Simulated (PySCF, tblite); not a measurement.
**C7H13BClF: geometry, infrared bands and NMR shifts**

Wanted: the infrared bands and NMR shifts of C7H13BClF (`CCC[C@@H]1CB(Cl)C[C@@H]1F`), by calculation.

Programs: tblite 0.8.0 and PySCF 2.14.0, with density-fitted response routines of our own. Each step states its level of theory. These are calculated values for one molecule in the gas phase, unless marked as measured. Atoms count from 0, in the outputs and in this text.

### 1 Starting geometry

23 atoms, charge 0, multiplicity 1; geometry from: force field or distance geometry start.

Bonds of the start (Å): C0–C1 1.54, C1–C2 1.52, C2–C3 1.55, C3–C4 1.52, C4–B5 1.58, B5–Cl6 1.84, B5–C7 1.58, C7–C8 1.52, C8–F9 1.39, C8–C3 1.53, C0–H10 1.11, C0–H11 1.11, C0–H12 1.10, C1–H13 1.12, C1–H14 1.10, C2–H15 1.11, C2–H16 1.11, C3–H17 1.13, C4–H18 1.12, C4–H19 1.11, C7–H20 1.12, C7–H21 1.11, C8–H22 1.12.

### 2 Geometry optimisation with GFN2-xTB

What the job is given:

```
{"job": {"kind": "relax", "xc": "GFN2-xTB", "basis": "xTB"}, "charge": 0, "multiplicity": 1}
C      3.393000     0.144800     0.326400
C      2.023700    -0.526500     0.145500
C      0.890400     0.424700     0.504900
C     -0.497100    -0.247900     0.372200
C     -0.865600    -0.621400    -1.055500
B     -2.445400    -0.534300    -1.088000
Cl    -3.311400    -0.134100    -2.665700
C     -2.920100     0.113000     0.276900
C     -1.637300     0.619500     0.918700
F     -1.457600     1.949500     0.566200
H      3.458900     1.028200    -0.344800
H      3.518600     0.470200     1.382000
H      4.188400    -0.566000     0.078200
H      1.990700    -1.422800     0.816100
H      1.929800    -0.863100    -0.896100
H      0.923500     1.317400    -0.154900
H      1.014000     0.783600     1.551900
H     -0.484100    -1.196700     0.987000
H     -0.450700     0.114100    -1.784800
H     -0.520400    -1.645100    -1.309000
H     -3.657400     0.936000     0.103900
H     -3.389300    -0.679100     0.903400
H     -1.699500     0.563000     2.038200
```

Launch:

```bash
$ OMP_NUM_THREADS=1 python probes_run.py task.json out
```

This one command runs all jobs of the session in turn.

The program printed:

```text
step      E/eV     max force
  0    -875.12286    2.596
  1    -875.37167    1.916
  2    -875.53333    0.839
  3    -875.56912    0.649
  4    -875.59444    0.361
  5    -875.60618    0.285
  6    -875.62410    0.323
  7    -875.63629    0.393
  8    -875.64962    0.300
  9    -875.65905    0.201
 10    -875.66609    0.186
 11    -875.67199    0.179
 12    -875.67797    0.179
 13    -875.68292    0.145
 14    -875.68648    0.133
 15    -875.68901    0.121
 16    -875.69100    0.103
 17    -875.69240    0.075
 18    -875.69334    0.057
 19    -875.69414    0.069
 20    -875.69511    0.080
 21    -875.69622    0.100
 22    -875.69723    0.087
 23    -875.69800    0.067
 24    -875.69867    0.074
 25    -875.69940    0.068
 26    -875.70014    0.056
 27    -875.70076    0.067
 28    -875.70132    0.082
 29    -875.70202    0.089
 30    -875.70291    0.079
 31    -875.70382    0.066
 32    -875.70456    0.067
 33    -875.70526    0.069
 34    -875.70617    0.066
 35    -875.70743    0.078
 36    -875.70883    0.088
 37    -875.71006    0.076
 38    -875.71112    0.077
 39    -875.71220    0.071
 40    -875.71333    0.074
 41    -875.71429    0.067
 42    -875.71500    0.056
 43    -875.71556    0.049
 44    -875.71604    0.050
 45    -875.71646    0.047
 46    -875.71682    0.043
 47    -875.71713    0.035
 48    -875.71740    0.026
 49    -875.71760    0.025
 50    -875.71772    0.024
 51    -875.71783    0.020
 52    -875.71795    0.026
 53    -875.71809    0.028
 54    -875.71822    0.024
 55    -875.71834    0.020
 56    -875.71846    0.024
 57    -875.71857    0.022
 58    -875.71870    0.022
 59    -875.71883    0.024
 60    -875.71897    0.023
 61    -875.71911    0.023
 62    -875.71923    0.027
 63    -875.71934    0.028
 64    -875.71946    0.026
 65    -875.71959    0.024
 66    -875.71971    0.018
 67    -875.71980    0.016
 68    -875.71986    0.017
 69    -875.71991    0.016
 70    -875.71997    0.019
 71    -875.72005    0.022
 72    -875.72015    0.021
 73    -875.72024    0.018
 74    -875.72031    0.018
 75    -875.72039    0.018
 76    -875.72047    0.017
 77    -875.72054    0.015
 78    -875.72058    0.012
 79    -875.72061    0.010
 80    -875.72064    0.010
```

Relaxation path: (not every step is listed)

| step | energy from step 0 (eV) | largest force (eV/Å) |
| --- | --- | --- |
| 0 | 0.0000 | 2.5964 |
| 1 | -0.2488 | 1.9156 |
| 2 | -0.4105 | 0.8387 |
| 3 | -0.4463 | 0.6487 |
| 4 | -0.4716 | 0.3612 |
| 5 | -0.4833 | 0.2851 |
| 6 | -0.5012 | 0.3228 |
| 7 | -0.5134 | 0.3932 |
| 8 | -0.5268 | 0.2996 |
| 14 | -0.5636 | 0.1325 |
| 20 | -0.5723 | 0.0803 |
| 26 | -0.5773 | 0.0563 |
| 32 | -0.5817 | 0.0671 |
| 38 | -0.5883 | 0.0770 |
| 44 | -0.5932 | 0.0500 |
| 50 | -0.5949 | 0.0235 |
| 56 | -0.5956 | 0.0239 |
| 62 | -0.5964 | 0.0273 |
| 68 | -0.5970 | 0.0168 |
| 74 | -0.5975 | 0.0184 |
| 75 | -0.5975 | 0.0180 |
| 76 | -0.5976 | 0.0170 |
| 77 | -0.5977 | 0.0154 |
| 78 | -0.5977 | 0.0122 |
| 79 | -0.5978 | 0.0099 |
| 80 | -0.5978 | 0.0098 |

Close pairs (by a distance rule), those that changed most:

| bond | before (Å) | after (Å) | change (Å) |
| --- | --- | --- | --- |
| B5–Cl6 | 1.844 | 1.692 | -0.151 |
| C3–H17 | 1.131 | 1.095 | -0.035 |
| C7–H20 | 1.118 | 1.090 | -0.028 |
| C1–H13 | 1.120 | 1.093 | -0.027 |
| C8–H22 | 1.123 | 1.096 | -0.027 |
| C0–H11 | 1.112 | 1.088 | -0.024 |
| C0–H10 | 1.111 | 1.088 | -0.024 |
| C7–H21 | 1.114 | 1.092 | -0.022 |

The final coordinates are the input of the step that follows.

### 3 Infrared spectrum with GFN2-xTB

What the job is given:

```
{"job": {"kind": "ir", "xc": "GFN2-xTB", "basis": "xTB"}, "charge": 0, "multiplicity": 1}
C      3.384349     0.100583     0.351760
C      2.019898    -0.547868     0.154787
C      0.886777     0.393130     0.556121
C     -0.493615    -0.227971     0.347156
C     -0.861461    -0.477556    -1.129461
B     -2.442560    -0.406035    -1.160859
Cl    -3.444718    -0.857407    -2.447648
C     -2.924329     0.162931     0.242505
C     -1.626764     0.655457     0.895055
F     -1.416442     1.971016     0.513400
H      3.473487     0.992919    -0.263690
H      3.527565     0.386760     1.391292
H      4.178008    -0.588489     0.073192
H      1.959947    -1.459770     0.753881
H      1.907560    -0.830231    -0.893005
H      0.953584     1.316751    -0.022120
H      0.999073     0.658280     1.610531
H     -0.545411    -1.178190     0.889198
H     -0.445879     0.332560    -1.736744
H     -0.418041    -1.398209    -1.507341
H     -3.653732     0.972277     0.201378
H     -3.363771    -0.620141     0.863127
H     -1.658277     0.676189     1.990156
```

The program printed:

```text
mode    cm-1     km/mol
  1      53.4      0.72
  2      71.1      1.81
  3      78.2      0.78
  4      96.9      0.71
  5     128.0      1.16
  6     219.8      3.44
  7     234.5      0.93
  8     272.7      2.14
  9     293.3      0.94
 10     314.4      0.37
 11     324.6      4.46
 12     378.0      1.94
 13     452.5      3.58
 14     530.3      2.37
 15     622.4      1.29
 16     727.8      2.80
 17     743.3      6.49
 18     783.9      4.35
 19     828.8     25.27
 20     865.9     22.88
 21     900.2     28.32
 22     936.0     22.59
 23     950.7     40.70
 24     977.9     87.14
 25    1022.1     25.81
 26    1033.7     19.20
 27    1059.0     34.85
 28    1067.6     78.45
 29    1090.1      5.86
 30    1117.1     10.91
 31    1126.6      8.86
 32    1160.6     32.52
 33    1167.7     28.27
 34    1208.7     48.43
 35    1223.9     18.05
 36    1245.4     12.40
 37    1257.3      8.43
 38    1278.6     17.76
 39    1283.5      2.44
 40    1305.3     12.81
 41    1315.3     13.08
 42    1330.9      4.01
 43    1372.9      1.05
 44    1416.8      0.79
 45    1429.4     18.46
 46    1445.8     15.56
 47    1493.5      0.85
 48    1497.4      0.69
 49    1504.1      2.83
 50    1506.7      1.86
 51    2920.5     41.00
 52    2933.2     32.45
 53    2949.8     16.64
 54    2962.6     11.36
 55    2971.7     60.89
 56    2976.1     18.19
 57    2990.5     26.28
 58    2993.2     35.11
 59    3002.7     35.90
 60    3004.9     13.57
 61    3033.9     57.07
 62    3035.6     54.75
 63    3040.9     33.24
```

The strongest bands and the atoms that carry them (share of the mass-weighted mode):

| cm⁻¹ | km/mol | atoms |
| --- | --- | --- |
| 951 | 40.7 | H12 17 %, C8 11 % |
| 978 | 87.1 | B5 49 % |
| 1068 | 78.5 | B5 44 %, C4 13 % |
| 1209 | 48.4 | H22 21 %, C8 18 %, C7 16 %, H21 10 % |
| 2920 | 41.0 | H22 87 % |
| 2972 | 60.9 | H13 45 %, H16 44 % |
| 3034 | 57.1 | H11 49 %, H10 40 % |
| 3036 | 54.8 | H12 42 %, H10 27 %, H11 21 % |

### 4 NMR shieldings: PBE0/pcSseg-1

Same as in step 3 but for these lines:

```diff
@@ -1,2 +1,2 @@
-{"job": {"kind": "ir", "xc": "GFN2-xTB", "basis": "xTB"}, "charge": 0, "multiplicity": 1}
+{"job": {"kind": "nmr", "xc": "PBE0", "basis": "pcSseg-1"}, "charge": 0, "multiplicity": 1}
 C      3.384349     0.100583     0.351760
```

Method: GIAO PBE0/pcSseg-1 NMR shielding, non-relativistic, gas phase.

The program printed:

```text
coarse grid: 19464 points
cycle   1  E = -858.6913249498  dE =  1.165e+00  |g| = 6.296e-01  |ddm| = 4.158e+00
cycle   2  E = -858.6625877938  dE =  2.874e-02  |g| = 7.820e-01  |ddm| = 1.155e+00
cycle   3  E = -858.7781041053  dE = -1.155e-01  |g| = 8.334e-02  |ddm| = 6.584e-01
cycle   4  E = -858.7791510158  dE = -1.047e-03  |g| = 3.507e-02  |ddm| = 8.668e-02
cycle   5  E = -858.7793803683  dE = -2.294e-04  |g| = 6.882e-03  |ddm| = 3.303e-02
cycle   6  E = -858.7793900191  dE = -9.651e-06  |g| = 2.278e-03  |ddm| = 9.259e-03
final grid: 182856 points
cycle   7  E = -858.8446536948  dE = -7.616e-05  |g| = 1.193e-02  |ddm| = 4.245e-02
cycle   8  E = -858.8446321276  dE =  2.157e-05  |g| = 1.551e-02  |ddm| = 2.515e-02
cycle   9  E = -858.8446893568  dE = -5.723e-05  |g| = 1.474e-03  |ddm| = 1.449e-02
cycle  10  E = -858.8446896992  dE = -3.424e-07  |g| = 3.886e-04  |ddm| = 1.482e-03
cycle  11  E = -858.8446897246  dE = -2.539e-08  |g| = 8.217e-05  |ddm| = 3.411e-04
cycle  12  E = -858.8446897258  dE = -1.252e-09  |g| = 2.664e-05  |ddm| = 1.083e-04
cycle  13  E = -858.8446897260  dE = -1.598e-10  |g| = 5.562e-06  |ddm| = 2.637e-05
converged SCF energy = -858.8446897260

GIAO shielding tensors (ppm)
atom      isotropic    diamagn.    paramagn.     s11        s22        s33       span
  0 C      169.545     244.220     -74.676    158.084    162.552    187.998     29.914
  1 C      160.140     247.704     -87.565    148.650    160.577    171.192     22.542
  2 C      147.479     248.574    -101.096    134.598    142.712    165.126     30.528
  3 C      135.693     251.048    -115.354    115.250    132.470    159.360     44.110
  4 C      152.298     252.198     -99.900    133.440    152.852    170.603     37.163
  5 B       16.311     190.044    -173.733    -44.475      4.248     89.160    133.635
  6 Cl     700.453    1146.557    -446.104    402.147    633.045   1066.168    664.020
  7 C      146.695     256.641    -109.946    135.347    141.176    163.561     28.213
  8 C       84.492     243.359    -158.868     56.273     80.573    116.629     60.356
  9 F      390.835     477.332     -86.496    357.863    377.340    437.302     79.439
 10 H       30.725      28.693       2.032     26.406     29.191     36.577     10.171
 11 H       30.715      28.286       2.429     26.338     28.923     36.883     10.545
 12 H       30.405      26.596       3.810     25.574     27.568     38.074     12.499
 13 H       30.511      32.232      -1.721     25.464     30.654     35.414      9.950
 14 H       30.261      32.810      -2.549     24.087     32.142     34.555     10.468
 15 H       30.207      33.886      -3.680     25.565     32.163     32.891      7.326
 16 H       30.063      33.812      -3.749     24.693     30.650     34.846     10.154
 17 H       30.048      35.404      -5.356     27.144     29.369     33.631      6.487
 18 H       30.661      32.039      -1.377     26.457     30.794     34.733      8.275
 19 H       30.063      32.044      -1.981     24.633     31.220     34.336      9.703
 20 H       29.864      28.919       0.945     25.567     29.159     34.866      9.299
 21 H       30.271      29.780       0.491     26.063     28.629     36.121     10.058
 22 H       26.474      31.673      -5.199     24.232     25.308     29.882      5.650
```

Run time: 41 s. Hardware: 1 thread of Intel Xeon 6975P-C, shared host; peak memory 1.1 GiB.

Shifts follow as δ = σ(reference) − σ, with reference shieldings (ppm) from runs at the same level and on the same kind of geometry: 1H TMS 31.72, 13C TMS 186.9, 19F CFCl3 170.9, 11B BF3·OEt2 100.1, 35Cl HCl 950. The references are single molecules in the gas phase, so shifts against H2O, NH3, PH3, H3PO4 or CFCl3 are not on the usual liquid scales and can be off by tens of ppm. Atoms listed in one row are averaged.

| atoms | environment | σ (ppm) | δ (ppm) | δ scaled to CDCl3 |
| --- | --- | --- | --- | --- |
| C8 | sp3 CH bonded to F | 84.5 | 102.4 | 98.1 |
| C3 | sp3 CH in a ring | 135.7 | 51.2 | 48.1 |
| C7 | sp3 CH2 bonded to B | 146.7 | 40.2 | 37.4 |
| C2 | sp3 CH2 | 147.5 | 39.4 | 36.6 |
| C4 | sp3 CH2 bonded to B | 152.3 | 34.6 | 31.9 |
| C1 | sp3 CH2 | 160.1 | 26.8 | 24.2 |
| C0 | methyl carbon | 169.5 | 17.4 | 15.0 |
| H22 | hydrogen on an sp3 CH bonded to F | 26.47 | 5.24 | 5.05 |
| H20 | hydrogen on an sp3 CH2 bonded to B | 29.86 | 1.85 | 1.85 |
| H17 | hydrogen on an sp3 CH in a ring | 30.05 | 1.67 | 1.68 |
| H19 | hydrogen on an sp3 CH2 bonded to B | 30.06 | 1.65 | 1.66 |
| H16 | hydrogen on an sp3 CH2 | 30.06 | 1.65 | 1.66 |
| H15 | hydrogen on an sp3 CH2 | 30.21 | 1.51 | 1.53 |
| H14 | hydrogen on an sp3 CH2 | 30.26 | 1.46 | 1.48 |
| H21 | hydrogen on an sp3 CH2 bonded to B | 30.27 | 1.45 | 1.47 |
| H13 | hydrogen on an sp3 CH2 | 30.51 | 1.21 | 1.24 |
| H10, H11, H12 | hydrogen on a methyl carbon | 30.62 | 1.10 | 1.14 |
| H18 | hydrogen on an sp3 CH2 bonded to B | 30.66 | 1.06 | 1.10 |
| B5 | boron bonded to 2 C, Cl, in a 5-membered ring | 16.3 | 83.8 | – |
| Cl6 | chlorine bonded to B | 700 | 249 | – |
| F9 | fluorine on an sp3 carbon | 390.8 | -219.9 | – |

The scaled column applies a straight-line fit of computed shieldings to shifts measured in CDCl3, with any fitted terms for Cl, Br or S neighbours, and one for carbons that bear F (root-mean-square error 0.16 ppm for H, 1.9 ppm for C).

Charges from the same density, by scheme (e):

| atoms | Mulliken | IAO | Hirshfeld | ESP fit |
| --- | --- | --- | --- | --- |
| C0 | -0.25 | -0.42 | -0.12 | -0.45 |
| C1 | -0.27 | -0.24 | -0.07 | 0.35 |
| C2 | -0.15 | -0.25 | -0.07 | -0.42 |
| C3 | -0.35 | -0.11 | -0.03 | 0.23 |
| C4 | -0.38 | -0.43 | -0.15 | -0.40 |
| B5 | 0.51 | 0.23 | 0.18 | 0.38 |
| Cl6 | -0.19 | -0.02 | -0.05 | -0.16 |
| C7 | -0.42 | -0.44 | -0.16 | -0.47 |
| C8 | 0.23 | 0.19 | 0.06 | 0.32 |
| F9 | -0.34 | -0.34 | -0.11 | -0.28 |

Mayer bond orders: C0–C1 1.07, C1–C2 1.03, C2–C3 1.01, C3–C4 0.99, C4–B5 1.01, B5–Cl6 1.20, B5–C7 0.98, C7–C8 1.04, C8–F9 0.86, C8–C3 0.98.

Ring of atoms C3, C4, B5, C7, C8: NICS(0) 1.9, NICS(1) -2.4, NICS(1)zz -0.5 ppm (means of both faces).

### 5 Summary of results

| quantity | value |
| --- | --- |
| strongest single infrared mode (GFN2-xTB) | 978 cm⁻¹, 87 km/mol |
| zero-point energy (GFN2-xTB) | 119.5 kcal/mol |
| 13C shifts against TMS (PBE0/pcSseg-1) | 102.4, 51.2, 40.2, 39.4, 34.6, 26.8, 17.4 ppm |
| 1H shifts against TMS (PBE0/pcSseg-1, means over atoms taken as alike) | 5.24, 1.85, 1.67, 1.65, 1.65, 1.51, 1.46, 1.45, 1.21, 1.10, 1.06 ppm |
| 11B shifts against BF3·OEt2 (PBE0/pcSseg-1) | 83.8 ppm |
| 35Cl shifts against HCl (PBE0/pcSseg-1) | 249 ppm |
| 19F shifts against CFCl3 (PBE0/pcSseg-1) | -219.9 ppm |

**Reading.** Over 80 steps the energy fell by 0.598 eV; of the close pairs, B5–Cl6 changed most, 1.844 to 1.692 Å. All 63 modes are real, so the xTB geometry is a minimum. The strongest single mode, at 978 cm⁻¹, is spread over many atoms; the largest shares are those of B5. GFN2-xTB is a fitted tight-binding method: band positions and strengths are rough. Its intensities can rank the bands wrongly. H22 (hydrogen on an sp3 CH bonded to F) lies farthest downfield among hydrogen, at 5.24 ppm; its carbon carries F, an electronegative neighbour. At PBE0/pcSseg-1: The largest span, 664 ppm, is at Cl6, where the paramagnetic term is -446 ppm.
